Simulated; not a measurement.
# Mo3Ru: what a guessed cell relaxes into, part 2 of 2

The task: take a trial cell of Mo3Ru to zero force and stress.

DFT PBE, scalar-relativistic, plane waves, PAW. The steps go on from the part before.

**4. Spin check on a coarse mesh**

input.yaml

```yaml
crystal:
  lattice:
    - [2.774302395, 0.0, 0.0]
    - [-1.3871511975, 2.4026163519, 0.0]
    - [0.0, 0.0, 9.2537436357]
  atoms:
    - { symbol: Mo, position: [0.3333333333, 0.6666666667, 0.0], spin: 1.0 }
    - { symbol: Mo, position: [0.6666666667, 0.3333333333, 0.7379050677], spin: 1.0 }
    - { symbol: Mo, position: [0.6666666667, 0.3333333333, 0.2620949323], spin: 1.0 }
    - { symbol: Ru, position: [0.3333333333, 0.6666666667, 0.5], spin: 1.0 }
basis:
  ecutwfc: 420
kpoints:
  mp_grid: { grid: [6, 6, 2] }
hamiltonian:
  xc: pbe
scf:
  occupations: { method: gaussian, width: 0.1 }
  lower_state_search: "off"
output:
  forces: true
  stress: true
  eigenvalues: true
  populations: true
magnetization:
  spin_polarized: true
```

Started as:

```sh
dft run input.yaml --threads 1 --pin off --max-ram 2560MiB --backend cpu --events-out ev --progress --plain --runs-dir out
```

Standard output, shortened:

```text
[...]
SCF converged after 17 iterations
Magnetization: 0.0000 μB (29.0000 up, 29.0000 down)
Absolute magnetization: 0.0000 μB (∫|ρ↑−ρ↓|, with the PAW one-centre terms)
Spin contamination: 0.0000 ħ² per cell (⟨S²⟩ above its minimum at these occupations)
[...]
        0.137387       0.000000       0.000000
        0.000000       0.137387       0.000000
        0.000000       0.000000      -0.028333
  P = ⅓ Tr σ = 0.0821 GPa (0.821 kbar)
--- Band table (eV; the first three rows and the last of 28) ---
[...]
--- Löwdin populations: 4 sites ---
  site symbol       q [e]    m [muB]
     0     Mo     13.9220     0.0000
     1     Mo     13.9177     0.0000
     2     Mo     13.9177     0.0000
     3     Ru     15.9568    -0.0000
  spilling = 0.004930 (of n_electrons = 58.000000)
```

Run time: 22 s. Hardware: 1 thread of AMD EPYC, shared host; peak memory 0.4 GiB.

Per atom:

```
atom  Löwdin electrons
 Mo1             13.92
 Mo2             13.92
 Mo3             13.92
 Ru4             15.96
```

The Löwdin counts miss 0.29 of the 58 electrons, which the atomic orbitals do not span, so they are no charges.

The same cell is solved with trial moments on Mo and Ru. The largest site moment that stays is 0.00 μB and the cell's total 0.00 μB. The workflow keeps spin only above 0.25 μB on a site, so the next run goes without spin.

**5. Final relaxation**

The end of the coarse run is made exact in the group found at a tolerance of 0.06 Å and reduced to its primitive cell.

input.yaml

```yaml
crystal:
  lattice:
    - [2.774302395, 0.0, 0.0]
    - [-1.3871511975, 2.4026163519, 0.0]
    - [0.0, 0.0, 9.2537436357]
  atoms:
    - { symbol: Mo, position: [0.3333333333, 0.6666666667, 0.0] }
    - { symbol: Mo, position: [0.6666666667, 0.3333333333, 0.7379050677] }
    - { symbol: Mo, position: [0.6666666667, 0.3333333333, 0.2620949323] }
    - { symbol: Ru, position: [0.3333333333, 0.6666666667, 0.5] }
basis:
  ecutwfc: 420
kpoints:
  mp_grid: { grid: [18, 18, 6] }
hamiltonian:
  xc: pbe
scf:
  occupations: { method: gaussian, width: 0.1 }
output:
  forces: true
  stress: true
  eigenvalues: true
relax:
  adjacent_minimum: "off"
  f_tol: 0.01
  max_steps: 80
  cell: { stress_tol: 0.05 }
```

Started as:

```sh
dft run input.yaml --threads 1 --pin off --max-ram 2560MiB --backend cpu --events-out ev --progress --plain --runs-dir out
```

Standard output:

```text
Warning: RAYON_NUM_THREADS=1 ignored (pool sized by the plan → 1); use --threads N
[... 9 set-up lines as earlier in the session ...]
Crystal: 4 atoms, lattice volume = 61.682 Å³
Basis set: ecut = 420 eV, 1195 PW (Γ), exchange–correlation on 40×40×128 points (8 copies of the dense FFT grid, shifted against one another)
Bands: 35, of which v1, the nominal top of the filled ones, is band 29 counted from 1 (28 counted from 0)
[... 1 set-up line as earlier in the session ...]
Space group: P-6m2 (ITA 187), of the structure as read, at distance tolerance 4.0e-5 Å
k-points: 148 of 1944 (time reversal used)
[... 8 set-up lines as earlier in the session ...]
SCF iter   1: F=—  HF=-20745.784039 eV  |F-HF|=—  |Δ(HF+E_count)|=         —  Δρ=9.26e-3  dr2=6.87e-2  ethr=1.77e-3  ⟨swp⟩=5.0  Hψ=17114  notcnv=0
preconditioner: auto → Kerker (q_TF=auto, 2.700 Å⁻¹)  [metal: Δε(μ)=0.002 eV  Ē_g=4.167 eV  σ=0.100 eV  W_gap=0.01  n_scr=12 (ndim 8)  ℏωp=24.1 eV  f_vac=0.000  D(μ)=5.43/eV (n_scr^D=64)]
SCF iter   2: F=—  HF=-20745.781438 eV  |F-HF|=—  |Δ(HF+E_count)|=   2.60e-3  Δρ=5.12e-3  dr2=1.93e-2  ethr=1.18e-4  ⟨swp⟩=1.0  Hψ=6369  notcnv=0
SCF iter   3: F=—  HF=-20745.779955 eV  |F-HF|=—  |Δ(HF+E_count)|=   1.48e-3  Δρ=8.09e-4  dr2=3.64e-4  ethr=3.32e-5  ⟨swp⟩=2.4  Hψ=6708  notcnv=0
SCF iter   4: F=—  HF=-20745.779916 eV  |F-HF|=—  |Δ(HF+E_count)|=   3.94e-5  Δρ=1.56e-4  dr2=1.09e-5  ethr=6.28e-7  ⟨swp⟩=2.4  Hψ=8595  notcnv=0
SCF iter   5: F=—  HF=-20745.779952 eV  |F-HF|=—  |Δ(HF+E_count)|=   3.62e-5  Δρ=3.82e-5  dr2=1.16e-6  ethr=1.88e-8  ⟨swp⟩=2.1  Hψ=7454  notcnv=0
SCF iter   6: F=-20745.779952 eV  HF=-20745.779952 eV  |F-HF|=6.98e-9  |Δ(HF+E_count)|=   1.62e-8  Δρ=6.50e-6  dr2=2.20e-8  ethr=1.72e-10  ⟨swp⟩=5.3  Hψ=22082  notcnv=0
SCF 1 converged in 6 iterations: F = -20745.779952 eV  dr2 = 2.20e-8
relax step   1: F+E_penalty+E_count = -20745.77995176 eV  Δ(F+E_penalty+E_count) = +0.000e0 eV  max|allowed force component| = 6.652e-2 eV/Å  Δτ_max = 0.0000 Å  P = +0.233 GPa  Ω = 61.682 Å³  (6 SCF iters, dr2 threshold 1.00e-7 eV, accepted)
Crystal: 4 atoms, lattice volume = 62.119 Å³
Basis set: ecut = 420 eV, 1207 PW (Γ), exchange–correlation on 40×40×128 points (8 copies of the dense FFT grid, shifted against one another)
[... 2 set-up lines as earlier in the session ...]
iter 1 solved again at ethr=2.88e-4 eV; its pass at ethr=3.10e-3 eV (dr2=1.67e-1 eV) is discarded
SCF iter   1: F=—  HF=-20745.785343 eV  |F-HF|=—  |Δ(HF+E_count)|=         —  Δρ=6.60e-3  dr2=1.70e-1  ethr=2.88e-4  ⟨swp⟩=1.1  Hψ=24404  notcnv=0
preconditioner: auto → Kerker (q_TF=auto, 2.697 Å⁻¹)  [metal: Δε(μ)=0.008 eV  Ē_g=4.165 eV  σ=0.100 eV  W_gap=0.05  n_scr=14 (ndim 8)  ℏωp=24.0 eV  f_vac=0.000  D(μ)=4.61/eV (n_scr^D=52)]
SCF iter   2: F=—  HF=-20745.780649 eV  |F-HF|=—  |Δ(HF+E_count)|=   4.69e-3  Δρ=3.38e-3  dr2=5.02e-2  ethr=2.88e-4  ⟨swp⟩=1.0  Hψ=5180  notcnv=0
SCF iter   3: F=—  HF=-20745.778536 eV  |F-HF|=—  |Δ(HF+E_count)|=   2.11e-3  Δρ=4.79e-4  dr2=8.35e-4  ethr=8.66e-5  ⟨swp⟩=1.0  Hψ=5181  notcnv=0
SCF iter   4: F=—  HF=-20745.778460 eV  |F-HF|=—  |Δ(HF+E_count)|=   7.66e-5  Δρ=1.12e-4  dr2=3.93e-5  ethr=1.44e-6  ⟨swp⟩=2.0  Hψ=5901  notcnv=0
SCF iter   5: F=—  HF=-20745.778511 eV  |F-HF|=—  |Δ(HF+E_count)|=   5.07e-5  Δρ=3.60e-5  dr2=1.32e-6  ethr=6.78e-8  ⟨swp⟩=1.3  Hψ=5255  notcnv=0
SCF iter   6: F=-20745.778510 eV  HF=-20745.778510 eV  |F-HF|=3.60e-8  |Δ(HF+E_count)|=   1.35e-7  Δρ=6.93e-6  dr2=4.98e-8  ethr=6.90e-10  ⟨swp⟩=5.9  Hψ=19114  notcnv=0
SCF 2 converged in 6 iterations: F = -20745.778510 eV  dr2 = 4.98e-8
relax step   2: F+E_penalty+E_count = -20745.77851034 eV  Δ(F+E_penalty+E_count) = +1.441e-3 eV  max|allowed force component| = 2.093e-1 eV/Å  Δτ_max = 0.0236 Å  P = -0.994 GPa  Ω = 62.119 Å³  energy of the carried Pulay correction = -1.315e-4 eV  (6 SCF iters, dr2 threshold 4.00e-7 eV, rejected (line search))
Crystal: 4 atoms, lattice volume = 61.815 Å³
iter 1 solved again at ethr=1.71e-4 eV; its pass at ethr=3.10e-3 eV (dr2=9.92e-2 eV) is discarded
SCF iter   1: F=—  HF=-20745.787193 eV  |F-HF|=—  |Δ(HF+E_count)|=         —  Δρ=4.88e-3  dr2=9.92e-2  ethr=1.71e-4  ⟨swp⟩=1.0  Hψ=22083  notcnv=0
preconditioner: auto → Kerker (q_TF=auto, 2.699 Å⁻¹)  [metal: Δε(μ)=0.000 eV  Ē_g=4.159 eV  σ=0.100 eV  W_gap=0.00  n_scr=14 (ndim 8)  ℏωp=24.1 eV  f_vac=0.000  D(μ)=5.06/eV (n_scr^D=64)]
SCF iter   2: F=—  HF=-20745.784948 eV  |F-HF|=—  |Δ(HF+E_count)|=   2.24e-3  Δρ=2.48e-3  dr2=2.93e-2  ethr=1.71e-4  ⟨swp⟩=1.0  Hψ=5180  notcnv=0
SCF iter   3: F=—  HF=-20745.783883 eV  |F-HF|=—  |Δ(HF+E_count)|=   1.07e-3  Δρ=3.47e-4  dr2=3.75e-4  ethr=5.06e-5  ⟨swp⟩=1.0  Hψ=5182  notcnv=0
SCF iter   4: F=—  HF=-20745.783856 eV  |F-HF|=—  |Δ(HF+E_count)|=   2.72e-5  Δρ=7.67e-5  dr2=1.37e-5  ethr=6.47e-7  ⟨swp⟩=1.7  Hψ=6606  notcnv=0
SCF iter   5: F=—  HF=-20745.783890 eV  |F-HF|=—  |Δ(HF+E_count)|=   3.38e-5  Δρ=2.65e-5  dr2=5.09e-7  ethr=2.37e-8  ⟨swp⟩=1.6  Hψ=6593  notcnv=0
SCF iter   6: F=—  HF=-20745.783892 eV  |F-HF|=—  |Δ(HF+E_count)|=   2.68e-6  Δρ=4.65e-6  dr2=1.86e-8  ethr=8.78e-10  ⟨swp⟩=2.0  Hψ=7195  notcnv=0
SCF iter   7: F=—  HF=-20745.783892 eV  |F-HF|=—  |Δ(HF+E_count)|=   1.52e-9  Δρ=1.07e-6  dr2=7.18e-10  ethr=3.20e-11  ⟨swp⟩=2.2  Hψ=8134  notcnv=0
SCF iter   8: F=—  HF=-20745.783892 eV  |F-HF|=—  |Δ(HF+E_count)|=  6.18e-11  Δρ=2.32e-7  dr2=4.09e-11  ethr=1.00e-12  ⟨swp⟩=4.7  Hψ=19565  notcnv=0
SCF iter   9: F=-20745.783892 eV  HF=-20745.783892 eV  |F-HF|=0.00e0  |Δ(HF+E_count)|=  3.64e-12  Δρ=3.88e-8  dr2=1.12e-12  ethr=1.00e-12  ⟨swp⟩=3.4  Hψ=14589  notcnv=0
the search or the solves at the SCF's close seem to have found levels that the self-consistency loop had missed (the run counts 3). By its estimate they hold under 1e-12 electrons; where the run keeps them, the occupations were computed again with them
SCF 3 converged in 9 iterations: F = -20745.783892 eV  dr2 = 1.12e-12
relax step   3: F+E_penalty+E_count = -20745.78389239 eV  Δ(F+E_penalty+E_count) = -3.941e-3 eV  max|allowed force component| = 4.093e-2 eV/Å  Δτ_max = 0.0038 Å  P = -0.179 GPa  Ω = 61.815 Å³  energy of the carried Pulay correction = -4.019e-5 eV  (9 SCF iters, accepted)
Crystal: 4 atoms, lattice volume = 61.742 Å³
iter 1 solved again at ethr=6.50e-6 eV; its pass at ethr=3.10e-3 eV (dr2=3.77e-3 eV) is discarded
SCF iter   1: F=—  HF=-20745.784237 eV  |F-HF|=—  |Δ(HF+E_count)|=         —  Δρ=1.01e-3  dr2=3.79e-3  ethr=6.50e-6  ⟨swp⟩=2.5  Hψ=23271  notcnv=0
preconditioner: auto → Kerker (q_TF=auto, 2.700 Å⁻¹)  [metal: Δε(μ)=0.005 eV  Ē_g=4.178 eV  σ=0.100 eV  W_gap=0.03  n_scr=14 (ndim 8)  ℏωp=24.1 eV  f_vac=0.000  D(μ)=4.86/eV (n_scr^D=64)]
SCF iter   2: F=—  HF=-20745.784132 eV  |F-HF|=—  |Δ(HF+E_count)|=   1.06e-4  Δρ=5.30e-4  dr2=1.12e-3  ethr=6.50e-6  ⟨swp⟩=1.0  Hψ=5180  notcnv=0
SCF iter   3: F=—  HF=-20745.784083 eV  |F-HF|=—  |Δ(HF+E_count)|=   4.84e-5  Δρ=8.07e-5  dr2=2.42e-5  ethr=1.93e-6  ⟨swp⟩=1.0  Hψ=5181  notcnv=0
SCF iter   4: F=—  HF=-20745.784121 eV  |F-HF|=—  |Δ(HF+E_count)|=   3.75e-5  Δρ=2.55e-5  dr2=5.03e-7  ethr=4.17e-8  ⟨swp⟩=2.0  Hψ=5820  notcnv=0
iter 5 did not close the SCF: its close was put off for the readings that it lacked (scf_convergence_deferred on its scf_iter line)
SCF iter   5: F=-20745.784121 eV  HF=-20745.784121 eV  |F-HF|=5.94e-8  |Δ(HF+E_count)|=   1.14e-7  Δρ=7.78e-6  dr2=7.36e-8  ethr=8.66e-10  ⟨swp⟩=2.0  Hψ=8896  notcnv=0
SCF iter   6: F=-20745.784121 eV  HF=-20745.784121 eV  |F-HF|=5.31e-9  |Δ(HF+E_count)|=   4.99e-9  Δρ=2.47e-6  dr2=6.32e-9  ethr=1.27e-10  ⟨swp⟩=1.9  Hψ=15869  notcnv=0
the search or the solves at the SCF's close seem to have found levels that the self-consistency loop had missed (the run counts 1). By its estimate they hold under 1e-12 electrons; where the run keeps them, the occupations were computed again with them
SCF 4 converged in 6 iterations: F = -20745.784121 eV  dr2 = 6.32e-9
relax step   4: F+E_penalty+E_count = -20745.78412074 eV  Δ(F+E_penalty+E_count) = -2.283e-4 eV  max|allowed force component| = 2.283e-2 eV/Å  Δτ_max = 0.0046 Å  P = +0.225 GPa  Ω = 61.742 Å³  energy of the carried Pulay correction = -1.809e-5 eV  (6 SCF iters, dr2 threshold 2.83e-7 eV, accepted)
Crystal: 4 atoms, lattice volume = 61.793 Å³
iter 1 solved again at ethr=4.13e-7 eV; its pass at ethr=3.10e-3 eV (dr2=2.39e-4 eV) is discarded
SCF iter   1: F=—  HF=-20745.784145 eV  |F-HF|=—  |Δ(HF+E_count)|=         —  Δρ=2.54e-4  dr2=2.37e-4  ethr=4.13e-7  ⟨swp⟩=1.3  Hψ=19830  notcnv=0
preconditioner: auto → Kerker (q_TF=auto, 2.700 Å⁻¹)  [metal: Δε(μ)=0.010 eV  Ē_g=4.171 eV  σ=0.100 eV  W_gap=0.06  n_scr=14 (ndim 8)  ℏωp=24.1 eV  f_vac=0.000  D(μ)=4.90/eV (n_scr^D=64)]
SCF iter   2: F=—  HF=-20745.784141 eV  |F-HF|=—  |Δ(HF+E_count)|=   4.28e-6  Δρ=1.40e-4  dr2=7.52e-5  ethr=4.09e-7  ⟨swp⟩=1.0  Hψ=5180  notcnv=0
SCF iter   3: F=—  HF=-20745.784175 eV  |F-HF|=—  |Δ(HF+E_count)|=   3.44e-5  Δρ=1.97e-5  dr2=9.79e-7  ethr=1.30e-7  ⟨swp⟩=1.0  Hψ=5185  notcnv=0
iter 4 did not close the SCF: its close was put off for the readings that it lacked (scf_convergence_deferred on its scf_iter line)
SCF iter   4: F=-20745.784175 eV  HF=-20745.784175 eV  |F-HF|=1.26e-8  |Δ(HF+E_count)|=   6.39e-8  Δρ=5.49e-6  dr2=1.78e-8  ethr=1.69e-9  ⟨swp⟩=1.9  Hψ=6282  notcnv=0
iter 5 did not close the SCF: its close was put off for the readings that it lacked (scf_convergence_deferred on its scf_iter line)
SCF iter   5: F=-20745.784175 eV  HF=-20745.784175 eV  |F-HF|=2.64e-9  |Δ(HF+E_count)|=   3.31e-9  Δρ=1.52e-6  dr2=3.33e-9  ethr=3.07e-11  ⟨swp⟩=2.0  Hψ=8991  notcnv=0
SCF iter   6: F=-20745.784175 eV  HF=-20745.784175 eV  |F-HF|=1.02e-10  |Δ(HF+E_count)|=  1.38e-10  Δρ=3.77e-7  dr2=1.45e-10  ethr=5.75e-12  ⟨swp⟩=2.0  Hψ=11664  notcnv=0
SCF 5 converged in 6 iterations: F = -20745.784175 eV  dr2 = 1.45e-10
relax step   5: F+E_penalty+E_count = -20745.78417521 eV  Δ(F+E_penalty+E_count) = -5.447e-5 eV  max|allowed force component| = 5.484e-5 eV/Å  Δτ_max = 0.0014 Å  P = -0.017 GPa  Ω = 61.793 Å³  energy of the carried Pulay correction = -3.364e-5 eV  (6 SCF iters, dr2 threshold 1.55e-7 eV, accepted)
[... 1 set-up line as earlier in the session ...]
iter 1 solved again at ethr=5.49e-8 eV; its pass at ethr=3.10e-3 eV (dr2=3.18e-5 eV) is discarded
SCF iter   1: F=—  HF=-20745.784165 eV  |F-HF|=—  |Δ(HF+E_count)|=         —  Δρ=4.73e-5  dr2=6.44e-8  ethr=5.49e-8  ⟨swp⟩=3.1  Hψ=32030  notcnv=0
preconditioner: auto → Kerker (q_TF=auto, 2.700 Å⁻¹)  [metal: Δε(μ)=0.009 eV  Ē_g=4.172 eV  σ=0.100 eV  W_gap=0.05  n_scr=14 (ndim 8)  ℏωp=24.1 eV  f_vac=0.000  D(μ)=4.90/eV (n_scr^D=64)]
SCF iter   2: F=—  HF=-20745.784206 eV  |F-HF|=—  |Δ(HF+E_count)|=   4.11e-5  Δρ=2.41e-5  dr2=1.60e-8  ethr=1.11e-10  ⟨swp⟩=2.4  Hψ=8583  notcnv=0
SCF iter   3: F=—  HF=-20745.784206 eV  |F-HF|=—  |Δ(HF+E_count)|=   5.44e-7  Δρ=1.24e-6  dr2=2.26e-10  ethr=2.76e-11  ⟨swp⟩=2.7  Hψ=9620  notcnv=0
iter 4 did not close the SCF: its close was put off for the readings that it lacked (scf_convergence_deferred on its scf_iter line)
SCF iter   4: F=-20745.784206 eV  HF=-20745.784206 eV  |F-HF|=1.46e-11  |Δ(HF+E_count)|=  7.42e-10  Δρ=2.79e-7  dr2=1.39e-11  ethr=1.00e-12  ⟨swp⟩=1.0  Hψ=5180  notcnv=0
iter 5 did not close the SCF: its close was put off for the readings that it lacked (scf_convergence_deferred on its scf_iter line)
SCF iter   5: F=-20745.784206 eV  HF=-20745.784206 eV  |F-HF|=0.00e0  |Δ(HF+E_count)|=  2.18e-11  Δρ=3.82e-8  dr2=4.58e-13  ethr=1.00e-12  ⟨swp⟩=1.0  Hψ=5180  notcnv=0
iter 6 did not close the SCF: its close was put off for the readings that it lacked (scf_convergence_deferred on its scf_iter line)
SCF iter   6: F=-20745.784206 eV  HF=-20745.784206 eV  |F-HF|=7.28e-12  |Δ(HF+E_count)|=  7.28e-12  Δρ=6.61e-9  dr2=4.17e-14  ethr=1.00e-12  ⟨swp⟩=1.0  Hψ=5180  notcnv=0
iter 7 did not close the SCF: its close was put off for the readings that it lacked (scf_convergence_deferred on its scf_iter line)
SCF iter   7: F=-20745.784206 eV  HF=-20745.784206 eV  |F-HF|=0.00e0  |Δ(HF+E_count)|=  7.28e-12  Δρ=1.42e-9  dr2=9.79e-16  ethr=1.00e-12  ⟨swp⟩=1.0  Hψ=5180  notcnv=0
SCF iter   8: F=-20745.784206 eV  HF=-20745.784206 eV  |F-HF|=0.00e0  |Δ(HF+E_count)|=    0.00e0  Δρ=2.57e-10  dr2=4.29e-17  ethr=1.00e-12  ⟨swp⟩=2.0  Hψ=11407  notcnv=0
SCF 6 converged in 8 iterations: F = -20745.784206 eV  dr2 = 4.29e-17
relax step   6: F+E_penalty+E_count = -20745.78420642 eV  Δ(F+E_penalty+E_count) = -3.121e-5 eV  max|allowed force component| = 1.555e-5 eV/Å  Δτ_max = 0.0000 Å  P = -0.017 GPa  Ω = 61.793 Å³  stress off target by 2.06e-2 GPa  SCF on the basis re-selected at this cell (its energy is not comparable with the rows above)  (8 SCF iters)
basis re-selected at this cell: Δ(F+E_penalty+E_count) = -3.121e-5 eV, ΔP = +0.000 GPa vs the last step (what re-selecting the basis moved, of the pressure what is left beyond the Pulay correction that the steps carried, after the strain that the cell walked since its last selection, with what the two solves' SCF thresholds leave and, on support functions, any second-order correction that the steps lacked; it is no measure of the basis error at this ecutwfc). This SCF's stress stands 2.06e-2 GPa from its target on what of the cell is left free (relax.cell.stress_tol is 5.00e-2 GPa) and its largest allowed force component is 1.56e-5 eV/Å (relax.f_tol is 1.00e-2 eV/Å): within both
SCF converged after 8 iterations
Free energy (F): -20745.784206 eV
Harris-Foulkes:  -20745.784206 eV  (|F-HF|=0.00e0)
Internal energy: -20745.759724 eV  (E = F + TS)
E sigma→0 (E₀):  -20745.771965 eV
Entropy (-TS):   -0.024482 eV (-6.120 meV/atom)
Fermi energy:    20.776574 eV
--- Per-component energies (eV) ---
  E_band       = -249.767050
  E_kinetic    = 1837.114052
  E_local      = -3948.615474  (includes V_loc(G=0)·N_el)
  E_nonlocal   = 772.424565
  E_hartree    = 1334.486600
  E_xc         = -740.550505
  E_vxc        = -925.636814  (∫ρ·V_xc dr)
  E_paw        = -13064.824832  (= ΣΔE_a)
  E_vpaw       = -654.026523  (= ΣTr[D̂ρ^β])
  E_aug_tail   = -0.000056  (compensation charges beyond the density's cutoff)
  E_ewald      = -6935.794074
  E_smearing   = -0.024482  (= −TS)
  E_closure    = 0.000000  (closes the sum)
  Σ components = -20745.784206   (vs F -20745.784206, Δ=0.00e0)
--- Forces (eV/Å), atoms counted from 1 ---
  atom   1  Mo    -0.00000000     0.00000000     0.00000000
  atom   2  Mo     0.00000000    -0.00000000     0.00001555
  atom   3  Mo     0.00000000    -0.00000000    -0.00001555
  atom   4  Ru    -0.00000000    -0.00000000     0.00000000
  max |Σ_I F_I| component: 1.62e-17 eV/Å
--- Stress (GPa, compression-positive) ---
       -0.014653       0.000000       0.000000
        0.000000      -0.014653       0.000000
        0.000000       0.000000      -0.020630
  P = ⅓ Tr σ = -0.0166 GPa (-0.166 kbar)
--- Band table (eV; the first three rows and the last of 148) ---
  k-point 0: bands = ["-51.7409", "-40.0631", "-39.9892", "-39.9500", "-21.7509", "-21.4179", "-21.4179", "-14.4688", "-14.1237", "-13.7478", "-13.4325", "-13.4325", "-13.3802", "-13.3802", "-13.3550", "-13.3550", "13.7731", "15.4324", "15.6691", "15.8697", "18.7685", "18.8060", "18.8060", "19.1022", "19.2346", "19.6302", "19.6302", "20.1391", "20.1391", "20.5429", "20.5429", "21.1456", "21.1456", "21.9440", "22.9567"]
  k-point 1: bands = ["-51.7409", "-40.0633", "-39.9888", "-39.9502", "-21.7509", "-21.4179", "-21.4179", "-14.4736", "-14.1139", "-13.7527", "-13.4326", "-13.4326", "-13.3800", "-13.3800", "-13.3551", "-13.3551", "13.8390", "15.2006", "15.6719", "15.9844", "18.7793", "18.8052", "18.8052", "19.2030", "19.3051", "19.6247", "19.6247", "20.1594", "20.1594", "20.5073", "20.5073", "21.1932", "21.1932", "21.7589", "22.8641"]
  k-point 2: bands = ["-51.7409", "-40.0635", "-39.9880", "-39.9508", "-21.7509", "-21.4180", "-21.4180", "-14.4828", "-14.0943", "-13.7632", "-13.4327", "-13.4327", "-13.3797", "-13.3797", "-13.3554", "-13.3554", "14.0251", "14.8077", "15.6836", "16.0859", "18.8037", "18.8037", "18.8534", "19.1185", "19.6132", "19.6132", "19.7773", "20.2191", "20.2191", "20.4224", "20.4224", "21.2905", "21.2905", "21.2923", "22.7044"]
  k-point 147: bands = ["-51.6490", "-39.8075", "-39.7688", "-39.7686", "-21.8467", "-21.8382", "-21.6433", "-14.3386", "-14.3372", "-14.3260", "-14.2298", "-14.2274", "-14.1527", "-13.8892", "-13.8389", "-13.8209", "16.6428", "17.2754", "17.2812", "17.4739", "17.4999", "18.0189", "18.0573", "18.6814", "18.9925", "19.3721", "19.5094", "19.5315", "20.7465", "20.9192", "22.1453", "22.2727", "22.8558", "23.6376", "23.7537"]
--- Relaxed structure (5 steps of the walk, 4 accepted, 1 SCFs on fresh bases) ---
  F+E_penalty+E_count = -20745.78420642 eV   max|allowed force component| = 1.555e-5 eV/Å   (the final SCF, on the basis selected at the relaxed cell)
  cell:  # Å, volume = 61.7933 Å³
    - [2.7651995397682954, 3.606155515184617e-34, 0.0]
    - [-1.3825997698841477, 2.394733047972382, 0.0]
    - [0.0, 0.0, 9.331637447890214]
  atoms:
    - { symbol: Mo, position: [0.33333333333333326, 0.6666666666666666, 2.3432725503714256e-20] }
    - { symbol: Mo, position: [0.6666666666666666, 0.3333333333333333, 0.7371583409826957] }
    - { symbol: Mo, position: [0.6666666666666666, 0.3333333333333333, 0.26284165901730433] }
    - { symbol: Ru, position: [0.33333333333333326, 0.6666666666666666, 0.49999999999999994] }
```

It took 6 min on 1 thread of AMD EPYC, shared host; peak memory 0.58 GiB.

The steps of the relaxation:

| step | energy from step 1 (eV/cell) | largest force component (eV/Å) | pressure (GPa) | volume (Å³) |
| --- | --- | --- | --- | --- |
| 1 | 0.0000 | 0.0665 | 0.23 | 61.68 |
| 2 | 0.0014 | 0.2093 | -0.99 | 62.12 |
| 3 | -0.0039 | 0.0409 | -0.18 | 61.82 |
| 4 | -0.0042 | 0.0228 | 0.22 | 61.74 |
| 5 | -0.0042 | 0.0001 | -0.02 | 61.79 |
| 6 | -0.0043 | 0.0000 | -0.02 | 61.79 |

Step 1 is the start. Step 6 repeats the geometry before it on a plane-wave basis chosen anew for that cell, so its energy need not be comparable with the rows above. Step 2 was tried and not accepted.

|  | before | after | change |
| --- | --- | --- | --- |
| a (Å) | 2.774 | 2.765 | -0.3 % |
| b (Å) | 2.774 | 2.765 | -0.3 % |
| c (Å) | 9.254 | 9.332 | +0.8 % |
| volume (Å³/atom) | 15.42 | 15.45 | +0.2 % |
| shortest distance (Å) | 2.723 | 2.729 | +0.2 % |
| space group (0.01 Å) | P-6m2 | P-6m2 | same |

The run keeps the 12 symmetry operations of the start, so it could not have lowered the symmetry.

**6. Results**

This closing draws on all 2 parts. Changes of volume or cell count from the first structure of part 1.

| quantity | value |
| --- | --- |
| symmetry at the end (tolerance 0.05 Å) | space group P-6m2 (No. 187) |
| conventional cell | a = 2.765 Å, b = 2.765 Å, c = 9.332 Å, α = 90.00°, β = 90.00°, γ = 120.00° |
| volume | 15.45 Å³/atom |
| energy over the elements | +0.25 eV/atom |
| gap on the mesh | none (metal) |

**Reading.** The space group P-6m2 (No. 187) is kept, and the volume per atom shrinks by 8.2 % from the first guess. With a positive formation energy it can't be a ground state. No finished test with a distortion of lower symmetry is shown, so the end may be a saddle point. Other magnetic orders were not searched.
